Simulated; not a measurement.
# S: which structure is lowest, part 2 of 3

Aim: relax 2 candidate structures of S by the same steps and rank them by energy.

DFT r2SCAN, scalar-relativistic, plane waves, PAW.

## 4. Relaxing cell and atoms (candidate A)

input.yaml

```yaml
crystal:
  lattice:
    - [0.0, 2.2869596504, 4.8912295931]
    - [2.05012515, 0.0, 4.8912295931]
    - [2.05012515, 2.2869596504, 0.0]
  atoms:
    - { symbol: S, position: [0.9038884916, 0.9038884916, 0.0961115084] }
    - { symbol: S, position: [0.0961115084, 0.0961115084, 0.9038884916] }
basis:
  ecutwfc: 500
kpoints:
  mp_grid: { grid: [18, 18, 18] }
hamiltonian:
  xc: r2scan
scf:
  occupations: { method: gaussian, width: 0.1 }
output:
  forces: true
  stress: true
  eigenvalues: true
relax:
  adjacent_minimum: "off"
  f_tol: 0.01
  max_steps: 80
  cell: { stress_tol: 0.05 }
```

The program printed:

```text
Warning: RAYON_NUM_THREADS=1 ignored (pool sized by the plan → 1); use --threads N
Engine: dft, x86_64-unknown-linux-gnu
Pseudopotentials: kind: paw
Pseudopotential: S, paw, valence charge 6, recommended cutoff 500 eV (meta_gga), S.paw
Functional definition: r2SCAN
  parameter k0 = 0.174
  parameter k1 = 0.065
  parameter a1 = 4.9479
  exchange = r2scan_x(k0 = k0, k1 = k1, a1 = a1)
  correlation = r2scan_c
Crystal: 2 atoms, lattice volume = 45.866 Å³
Basis set: ecut = 500 eV, 1175 PW (Γ), exchange–correlation on 160×160×96 points (64 copies of the dense FFT grid, shifted against one another)
Bands: 10, of which v1, the nominal top of the filled ones, is band 6 counted from 1 (5 counted from 0)
Symmetry: 8 space group operations
Space group: Fmmm (ITA 69), of the structure as read, at distance tolerance 3.6e-5 Å
k-points: 865 of 5832
Non-local potential: S, projectors of the file, l = 0: 2, l = 1: 2, l = 2: 2
PAW form: soft (Blöchl's): semilocal exchange-correlation on the pseudo side does not see the compensation charge
PAW frozen core: S, regenerated for the run's functional (the file was generated under x = pbe(κ = 0.804, μ = 0.2195149727645171), c = pbe(β = 0.06672455060314922))
PAW one-centre angular grid: S, 302 points (default); XC on 160 Gauss nodes
Initial density: superposition of atomic densities (neutral atoms: chi_scale 0, normalization atom), corrected by the library's trained network
Initial wavefunctions: pseudopotential atomic-orbital guess
Functional: x = r2scan, c = r2scan; τ floored in thin density (d = 2e-4 eV/Å³)
SCF iter   1: F=—  HF=-1811.253972 eV  |F-HF|=—  |Δ(HF+E_count)|=         —  Δρ=7.52e-3  dr2=3.37e-2  dr2_τ=4.32e-2  ethr=1.77e-3  ⟨swp⟩=5.1  Hψ=65081  notcnv=0
preconditioner: auto → Kerker (q_TF=auto, 2.182 Å⁻¹)  [metal: Δε(μ)=0.005 eV  Ē_g=12.317 eV  σ=0.100 eV  W_gap=0.03  n_scr=10 (ndim 8)  ℏωp=19.0 eV  f_vac=0.000  D(μ)=0.78/eV (n_scr^D=2)]
SCF iter   2: F=—  HF=-1811.254004 eV  |F-HF|=—  |Δ(HF+E_count)|=   3.18e-5  Δρ=4.29e-3  dr2=1.26e-2  dr2_τ=8.14e-5  ethr=2.81e-4  ⟨swp⟩=1.9  Hψ=16520  notcnv=0  defer=72
SCF iter   3: F=—  HF=-1811.248113 eV  |F-HF|=—  |Δ(HF+E_count)|=   5.89e-3  Δρ=7.82e-4  dr2=3.69e-4  dr2_τ=1.90e-5  ethr=1.05e-4  ⟨swp⟩=2.3  Hψ=11862  notcnv=0  defer=72
SCF iter   4: F=—  HF=-1811.248173 eV  |F-HF|=—  |Δ(HF+E_count)|=   5.94e-5  Δρ=2.60e-4  dr2=1.32e-4  dr2_τ=2.39e-6  ethr=3.07e-6  ⟨swp⟩=2.2  Hψ=13080  notcnv=0  defer=72
SCF iter   5: F=—  HF=-1811.248158 eV  |F-HF|=—  |Δ(HF+E_count)|=   1.46e-5  Δρ=1.13e-4  dr2=1.53e-5  dr2_τ=2.09e-7  ethr=1.10e-6  ⟨swp⟩=2.2  Hψ=11183  notcnv=0  defer=72
SCF iter   6: F=—  HF=-1811.248156 eV  |F-HF|=—  |Δ(HF+E_count)|=   2.04e-6  Δρ=2.33e-5  dr2=2.52e-7  dr2_τ=9.08e-9  ethr=1.27e-7  ⟨swp⟩=2.1  Hψ=11527  notcnv=0  defer=72
SCF iter   7: F=-1811.248156 eV  HF=-1811.248156 eV  |F-HF|=3.00e-9  |Δ(HF+E_count)|=   1.45e-7  Δρ=5.05e-6  dr2=1.17e-8  dr2_τ=4.44e-10  ethr=8.33e-10  ⟨swp⟩=7.4  Hψ=49550  notcnv=0
SCF 1 converged in 7 iterations: F = -1811.248156 eV  dr2 = 1.17e-8
relax step   1: F+E_penalty+E_count = -1811.24815641 eV  Δ(F+E_penalty+E_count) = +0.000e0 eV  max|allowed force component| = 1.224e-2 eV/Å  Δτ_max = 0.0000 Å  P = -0.033 GPa  Ω = 45.866 Å³  (7 SCF iters, dr2 threshold 1.00e-7 eV, accepted)
Crystal: 2 atoms, lattice volume = 45.865 Å³
Initial density: handed on by an earlier stage of this run
Initial wavefunctions: those handed on with the density
iter 1 solved again at ethr=7.29e-8 eV; its pass at ethr=3.10e-3 eV (dr2=8.75e-6 eV) is discarded
SCF iter   1: F=—  HF=-1811.248399 eV  |F-HF|=—  |Δ(HF+E_count)|=         —  Δρ=1.04e-4  dr2=3.15e-6  dr2_τ=2.85e-5  ethr=7.29e-8  ⟨swp⟩=3.0  Hψ=71380  notcnv=0
preconditioner: auto → Kerker (q_TF=auto, 2.182 Å⁻¹)  [metal: Δε(μ)=0.010 eV  Ē_g=12.317 eV  σ=0.100 eV  W_gap=0.05  n_scr=10 (ndim 8)  ℏωp=19.0 eV  f_vac=0.000  D(μ)=0.79/eV (n_scr^D=2)]
SCF iter   2: F=—  HF=-1811.248499 eV  |F-HF|=—  |Δ(HF+E_count)|=   9.99e-5  Δρ=6.68e-5  dr2=1.38e-6  dr2_τ=2.70e-8  ethr=2.63e-8  ⟨swp⟩=2.0  Hψ=13928  notcnv=0
SCF iter   3: F=—  HF=-1811.248499 eV  |F-HF|=—  |Δ(HF+E_count)|=   2.57e-7  Δρ=2.10e-5  dr2=1.11e-7  dr2_τ=1.96e-8  ethr=1.15e-8  ⟨swp⟩=2.0  Hψ=13866  notcnv=0
SCF iter   4: F=-1811.248499 eV  HF=-1811.248499 eV  |F-HF|=9.41e-8  |Δ(HF+E_count)|=   7.45e-7  Δρ=9.79e-6  dr2=2.38e-8  dr2_τ=2.02e-9  ethr=7.59e-10  ⟨swp⟩=5.5  Hψ=43827  notcnv=0
SCF 2 converged in 4 iterations: F = -1811.248499 eV  dr2 = 2.38e-8
relax step   2: F+E_penalty+E_count = -1811.24849944 eV  Δ(F+E_penalty+E_count) = -3.430e-4 eV  max|allowed force component| = 1.661e-3 eV/Å  Δτ_max = 0.0006 Å  P = +0.014 GPa  Ω = 45.865 Å³  energy of the carried Pulay correction = +1.054e-7 eV  (4 SCF iters, dr2 threshold 9.10e-8 eV, accepted)
Crystal: 2 atoms, lattice volume = 46.112 Å³
Basis set: ecut = 500 eV, 1183 PW (Γ), exchange–correlation on 160×160×96 points (64 copies of the dense FFT grid, shifted against one another)
iter 1 solved again at ethr=1.96e-6 eV; its pass at ethr=3.10e-3 eV (dr2=2.36e-4 eV) is discarded
SCF iter   1: F=—  HF=-1811.241123 eV  |F-HF|=—  |Δ(HF+E_count)|=         —  Δρ=9.11e-4  dr2=1.98e-4  dr2_τ=2.45e-3  ethr=1.96e-6  ⟨swp⟩=2.7  Hψ=81051  notcnv=0
preconditioner: auto → Kerker (q_TF=auto, 2.180 Å⁻¹)  [metal: Δε(μ)=0.006 eV  Ē_g=12.308 eV  σ=0.100 eV  W_gap=0.04  n_scr=10 (ndim 8)  ℏωp=18.9 eV  f_vac=0.000  D(μ)=0.84/eV (n_scr^D=2)]
SCF iter   2: F=—  HF=-1811.250346 eV  |F-HF|=—  |Δ(HF+E_count)|=   9.22e-3  Δρ=5.50e-4  dr2=6.56e-5  dr2_τ=1.87e-6  ethr=1.65e-6  ⟨swp⟩=2.0  Hψ=17300  notcnv=0
SCF iter   3: F=—  HF=-1811.250376 eV  |F-HF|=—  |Δ(HF+E_count)|=   2.99e-5  Δρ=1.18e-4  dr2=3.65e-6  dr2_τ=8.09e-7  ethr=5.47e-7  ⟨swp⟩=2.0  Hψ=13868  notcnv=0
SCF iter   4: F=—  HF=-1811.250403 eV  |F-HF|=—  |Δ(HF+E_count)|=   2.76e-5  Δρ=6.38e-5  dr2=1.20e-6  dr2_τ=1.00e-7  ethr=3.04e-8  ⟨swp⟩=2.0  Hψ=13883  notcnv=0
SCF iter   5: F=—  HF=-1811.250409 eV  |F-HF|=—  |Δ(HF+E_count)|=   5.35e-6  Δρ=2.04e-5  dr2=1.59e-7  dr2_τ=9.19e-9  ethr=9.97e-9  ⟨swp⟩=2.0  Hψ=13879  notcnv=0
SCF iter   6: F=-1811.250409 eV  HF=-1811.250409 eV  |F-HF|=3.68e-9  |Δ(HF+E_count)|=   3.68e-7  Δρ=2.47e-6  dr2=7.68e-9  dr2_τ=1.55e-10  ethr=6.86e-10  ⟨swp⟩=6.0  Hψ=45977  notcnv=0
SCF 3 converged in 6 iterations: F = -1811.250409 eV  dr2 = 7.68e-9
relax step   3: F+E_penalty+E_count = -1811.25040892 eV  Δ(F+E_penalty+E_count) = -1.909e-3 eV  max|allowed force component| = 5.814e-2 eV/Å  Δτ_max = 0.0015 Å  P = +0.072 GPa  Ω = 46.112 Å³  energy of the carried Pulay correction = -2.779e-5 eV  (6 SCF iters, dr2 threshold 8.23e-8 eV, accepted)
Crystal: 2 atoms, lattice volume = 45.947 Å³
Basis set: ecut = 500 eV, 1173 PW (Γ), exchange–correlation on 160×160×96 points (64 copies of the dense FFT grid, shifted against one another)
iter 1 solved again at ethr=2.90e-7 eV; its pass at ethr=3.10e-3 eV (dr2=3.47e-5 eV) is discarded
SCF iter   1: F=—  HF=-1811.249137 eV  |F-HF|=—  |Δ(HF+E_count)|=         —  Δρ=4.04e-4  dr2=2.97e-5  dr2_τ=4.98e-4  ethr=2.90e-7  ⟨swp⟩=3.1  Hψ=77326  notcnv=0
preconditioner: auto → Kerker (q_TF=auto, 2.181 Å⁻¹)  [metal: Δε(μ)=0.013 eV  Ē_g=12.314 eV  σ=0.100 eV  W_gap=0.07  n_scr=10 (ndim 8)  ℏωp=19.0 eV  f_vac=0.000  D(μ)=0.83/eV (n_scr^D=2)]
SCF iter   2: F=—  HF=-1811.250711 eV  |F-HF|=—  |Δ(HF+E_count)|=   1.57e-3  Δρ=2.55e-4  dr2=1.28e-5  dr2_τ=4.78e-7  ethr=2.48e-7  ⟨swp⟩=2.0  Hψ=15572  notcnv=0
SCF iter   3: F=—  HF=-1811.250715 eV  |F-HF|=—  |Δ(HF+E_count)|=   4.24e-6  Δρ=6.70e-5  dr2=1.25e-6  dr2_τ=2.36e-7  ethr=1.07e-7  ⟨swp⟩=2.0  Hψ=13875  notcnv=0
SCF iter   4: F=—  HF=-1811.250723 eV  |F-HF|=—  |Δ(HF+E_count)|=   8.10e-6  Δρ=3.53e-5  dr2=3.50e-7  dr2_τ=3.09e-8  ethr=1.04e-8  ⟨swp⟩=2.0  Hψ=13885  notcnv=0
SCF iter   5: F=-1811.250725 eV  HF=-1811.250725 eV  |F-HF|=4.83e-8  |Δ(HF+E_count)|=   1.56e-6  Δρ=9.08e-6  dr2=2.58e-8  dr2_τ=1.40e-9  ethr=1.67e-9  ⟨swp⟩=6.0  Hψ=45698  notcnv=0
SCF 4 converged in 5 iterations: F = -1811.250725 eV  dr2 = 2.58e-8
relax step   4: F+E_penalty+E_count = -1811.25072490 eV  Δ(F+E_penalty+E_count) = -3.160e-4 eV  max|allowed force component| = 7.244e-3 eV/Å  Δτ_max = 0.0035 Å  P = +0.034 GPa  Ω = 45.947 Å³  energy of the carried Pulay correction = -9.186e-6 eV  (5 SCF iters, dr2 threshold 2.00e-7 eV, accepted)
Initial wavefunctions: pseudopotential atomic-orbital guess (no wavefunctions were taken with the density)
iter 1 solved again at ethr=1.19e-6 eV; its pass at ethr=3.10e-3 eV (dr2=1.43e-4 eV) is discarded
SCF iter   1: F=—  HF=-1811.250752 eV  |F-HF|=—  |Δ(HF+E_count)|=         —  Δρ=5.70e-5  dr2=1.32e-7  dr2_τ=5.37e-7  ethr=1.19e-6  ⟨swp⟩=3.2  Hψ=86938  notcnv=0
eigensolver tolerance schedule: the retry pair's looser diagonalisation over-reported the residual by 1082.84 of it (diagonalisation noise at 0.72 of the residual, at the tolerance the schedule requests for it); recorded, not acted on — ethr = c·dr2/N_el stays at c = 1.0e-1
preconditioner: auto → Kerker (q_TF=auto, 2.181 Å⁻¹)  [metal: Δε(μ)=0.013 eV  Ē_g=12.313 eV  σ=0.100 eV  W_gap=0.07  n_scr=10 (ndim 8)  ℏωp=19.0 eV  f_vac=0.000  D(μ)=0.83/eV (n_scr^D=2)]
SCF iter   2: F=—  HF=-1811.250754 eV  |F-HF|=—  |Δ(HF+E_count)|=   1.49e-6  Δρ=2.99e-5  dr2=3.99e-8  dr2_τ=5.89e-8  ethr=1.10e-9  ⟨swp⟩=2.3  Hψ=14280  notcnv=0
SCF iter   3: F=—  HF=-1811.250754 eV  |F-HF|=—  |Δ(HF+E_count)|=   4.88e-7  Δρ=1.95e-6  dr2=1.19e-9  dr2_τ=2.14e-10  ethr=3.33e-10  ⟨swp⟩=2.0  Hψ=13890  notcnv=0
SCF iter   4: F=—  HF=-1811.250754 eV  |F-HF|=—  |Δ(HF+E_count)|=   2.13e-9  Δρ=7.07e-7  dr2=2.76e-10  dr2_τ=9.73e-12  ethr=9.92e-12  ⟨swp⟩=2.0  Hψ=13825  notcnv=0
SCF iter   5: F=—  HF=-1811.250754 eV  |F-HF|=—  |Δ(HF+E_count)|=  1.66e-10  Δρ=1.99e-7  dr2=2.84e-11  dr2_τ=1.07e-12  ethr=2.30e-12  ⟨swp⟩=2.8  Hψ=13649  notcnv=0
SCF iter   6: F=-1811.250754 eV  HF=-1811.250754 eV  |F-HF|=9.09e-13  |Δ(HF+E_count)|=  6.59e-12  Δρ=5.35e-8  dr2=1.82e-12  dr2_τ=9.28e-14  ethr=1.00e-12  ⟨swp⟩=6.2  Hψ=37466  notcnv=0
SCF 5 converged in 6 iterations: F = -1811.250754 eV  dr2 = 1.82e-12
relax step   5: F+E_penalty+E_count = -1811.25075438 eV  Δ(F+E_penalty+E_count) = -2.948e-5 eV  max|allowed force component| = 7.284e-3 eV/Å  Δτ_max = 0.0000 Å  P = +0.032 GPa  Ω = 45.947 Å³  stress off target by 4.72e-2 GPa  SCF on the basis re-selected at this cell (its energy is not comparable with the rows above)  (6 SCF iters)
basis re-selected at this cell: Δ(F+E_penalty+E_count) = -2.948e-5 eV, ΔP = -0.001 GPa vs the last step (what re-selecting the basis moved, of the pressure what is left beyond the Pulay correction that the steps carried, after the strain that the cell walked since its last selection, with what the two solves' SCF thresholds leave and, on support functions, any second-order correction that the steps lacked; it is no measure of the basis error at this ecutwfc). This SCF's stress stands 4.72e-2 GPa from its target on what of the cell is left free (relax.cell.stress_tol is 5.00e-2 GPa) and its largest allowed force component is 7.28e-3 eV/Å (relax.f_tol is 1.00e-2 eV/Å): within both
SCF converged after 6 iterations
Free energy (F): -1811.250754 eV
Harris-Foulkes:  -1811.250754 eV  (|F-HF|=9.09e-13)
Internal energy: -1811.246603 eV  (E = F + TS)
E sigma→0 (E₀):  -1811.248679 eV
Entropy (-TS):   -0.004151 eV (-2.076 meV/atom)
Fermi energy:    4.243959 eV
--- Per-component energies (eV) ---
  E_band       = -30.913819
  E_kinetic    = 209.722760
  E_local      = -284.805954  (includes V_loc(G=0)·N_el)
  E_nonlocal   = 57.616137
  E_hartree    = 86.753060
  E_xc         = -180.826809
  E_vxc        = -186.014819  (∫ρ·V_xc dr)
  E_paw        = -1218.866254  (= ΣΔE_a)
  E_vpaw       = -10.162053  (= ΣTr[D̂ρ^β])
  E_aug_tail   = 0.000002  (compensation charges beyond the density's cutoff)
  E_vtau       = 9.223987  (kinetic-family band-sum trace: ∫τ·v_τ [+ j·A + Jᵃ·Aᵃ] dr)
  E_ewald      = -480.620011
  E_core_change = -0.219534  (= ΣΔE_core)
  E_smearing   = -0.004151  (= −TS)
  E_closure    = 0.000000  (closes the sum)
  Σ components = -1811.250754   (vs F -1811.250754, Δ=0.00e0)
--- Forces (eV/Å), atoms counted from 1 ---
  atom   1  S      0.00000000     0.00000000    -0.00728432
  atom   2  S     -0.00000000    -0.00000000     0.00728432
  max |Σ_I F_I| component: 6.94e-18 eV/Å
--- Stress (GPa, compression-positive) ---
        0.047160      -0.000000      -0.000000
       -0.000000       0.044969       0.000000
       -0.000000       0.000000       0.004972
  P = ⅓ Tr σ = 0.0324 GPa (0.324 kbar)
--- Band table (eV; the first three rows and the last of 865) ---
  k-point 0: bands = ["-13.1635", "-6.9459", "-2.2915", "2.5674", "2.5698", "6.1185", "6.1214", "9.8830", "10.5472", "11.9336"]
  k-point 1: bands = ["-13.1401", "-6.9300", "-2.2548", "2.3715", "2.5827", "5.9111", "6.1418", "9.9002", "10.6876", "12.0918"]
  k-point 2: bands = ["-13.0716", "-6.8831", "-2.1490", "1.8548", "2.6236", "5.3741", "6.2054", "9.9024", "10.9735", "12.6136"]
  k-point 864: bands = ["-13.0289", "-7.8064", "-0.3826", "2.4162", "2.4189", "6.5851", "6.5872", "6.8271", "10.0686", "11.4756"]
--- Relaxed structure (4 steps of the walk, 4 accepted, 1 SCFs on fresh bases) ---
  F+E_penalty+E_count = -1811.25075438 eV   max|allowed force component| = 7.284e-3 eV/Å   (the final SCF, on the basis selected at the relaxed cell)
  cell:  # Å, volume = 45.9467 Å³
    - [-1.516730201320498e-17, 2.170013737264025, 4.882299304090939]
    - [2.168390614847665, -2.817165570717709e-32, 4.882299304090939]
    - [2.168390614847665, 2.170013737264025, -6.357270032627904e-18]
  atoms:
    - { symbol: S, position: [0.903746449307385, 0.9037464493073848, 0.0962535506926151] }
    - { symbol: S, position: [0.09625355069261513, 0.09625355069261501, 0.9037464493073849] }
```

It took 2 min on 1 thread of an x86-64 CPU, shared host; peak memory 1.1 GiB.

Step by step:

| step | E - E(step 1) (eV/cell) | largest force component (eV/Å) | pressure (GPa) | volume (Å³) |
| --- | --- | --- | --- | --- |
| 1 | 0.0000 | 0.0122 | -0.03 | 45.87 |
| 2 | -0.0003 | 0.0017 | 0.01 | 45.86 |
| 3 | -0.0023 | 0.0581 | 0.07 | 46.11 |
| 4 | -0.0026 | 0.0072 | 0.03 | 45.95 |
| 5 | -0.0026 | 0.0073 | 0.03 | 45.95 |

Step 1 is the start. Step 5 repeats the geometry before it on a plane-wave basis chosen anew for that cell, so its energy need not be comparable with the rows above.

Lengths and angles in the start's conventional setting:

|  | before | after | change |
| --- | --- | --- | --- |
| a (Å) | 4.100 | 4.337 | +5.8 % |
| b (Å) | 4.574 | 4.340 | -5.1 % |
| c (Å) | 9.782 | 9.765 | -0.2 % |
| volume (Å³/atom) | 22.93 | 22.97 | +0.2 % |
| shortest distance (Å) | 1.880 | 1.880 | 0.0 % |
| space group (0.01 Å) | Fmmm | I4/mmm | changed |

Forces and stress were held to the start's 8 operations: a distortion of lower symmetry was not tested.

## 5. Candidate B: lonsdaleite type (P6_3/mmc, No. 194)

It takes space group P6_3/mmc (No. 194, hexagonal). The conventional cell has a = 4.289 Å, b = 4.289 Å, c = 7.076 Å, α = 90.00°, β = 90.00°, γ = 120.00°. Around S (site symmetry 3m) lie 4 S at 2.63 to 2.65 Å.

```
CELL_PARAMETERS angstrom
4.28875 0.00000 0.00000
-2.14437 3.71416 0.00000
0.00000 0.00000 7.07643
ATOMIC_POSITIONS crystal
S 0.33333 0.66667 0.43750
S 0.66667 0.33333 0.93750
S 0.66667 0.33333 0.56250
S 0.33333 0.66667 0.06250
```

## 6. Quick check of gap, pressure and forces (candidate B)

input.yaml

```yaml
crystal:
  lattice:
    - [4.2887479006, 0.0, 0.0]
    - [-2.1443739503, 3.7141646324, 0.0]
    - [0.0, 0.0, 7.076434036]
  atoms:
    - { symbol: S, position: [0.3333333333, 0.6666666667, 0.4375] }
    - { symbol: S, position: [0.6666666667, 0.3333333333, 0.9375] }
    - { symbol: S, position: [0.6666666667, 0.3333333333, 0.5625] }
    - { symbol: S, position: [0.3333333333, 0.6666666667, 0.0625] }
basis:
  ecutwfc: 500
kpoints:
  mp_grid: { grid: [6, 6, 4] }
hamiltonian:
  xc: r2scan
scf:
  occupations: { method: gaussian, width: 0.1 }
  lower_state_search: "off"
output:
  forces: true
  stress: true
  eigenvalues: true
```

The program printed, shortened:

```text
Warning: RAYON_NUM_THREADS=1 ignored (pool sized by the plan → 1); use --threads N
[...]
[... 3 set-up lines as earlier in the session ...]
[...]
Crystal: 4 atoms, lattice volume = 112.721 Å³
Basis set: ecut = 500 eV, 2839 PW (Γ), exchange–correlation on 128×128×216 points (64 copies of the dense FFT grid, shifted against one another)
[...]
--- Stress (GPa, compression-positive) ---
       -6.186644       0.000000       0.000000
        0.000000      -6.186644       0.000000
        0.000000       0.000000      -2.574820
  P = ⅓ Tr σ = -4.9827 GPa (-49.827 kbar)
--- Band table (eV; the first three rows and the last of 21) ---
  k-point 0: bands = ["-12.7410", "-11.7275", "-9.2535", "-7.2769", "-1.4399", "-1.4399", "-1.2604", "-0.7509", "-0.7468", "-0.7468", "1.9462", "1.9462", "2.0133", "3.0828", "3.0828", "4.1849", "8.4602", "10.1347", "10.1347", "10.4386"]
[...]
```

It took 3.5 s on 1 thread of an x86-64 CPU, shared host; peak memory 0.7 GiB.

From the probe: pressure -5.0 GPa, largest force 0.87 eV/Å, gap on this mesh none (metal). With stress or forces this large, a rough relaxation on a coarse mesh goes ahead of the careful one.

[end of part 2 of 3]
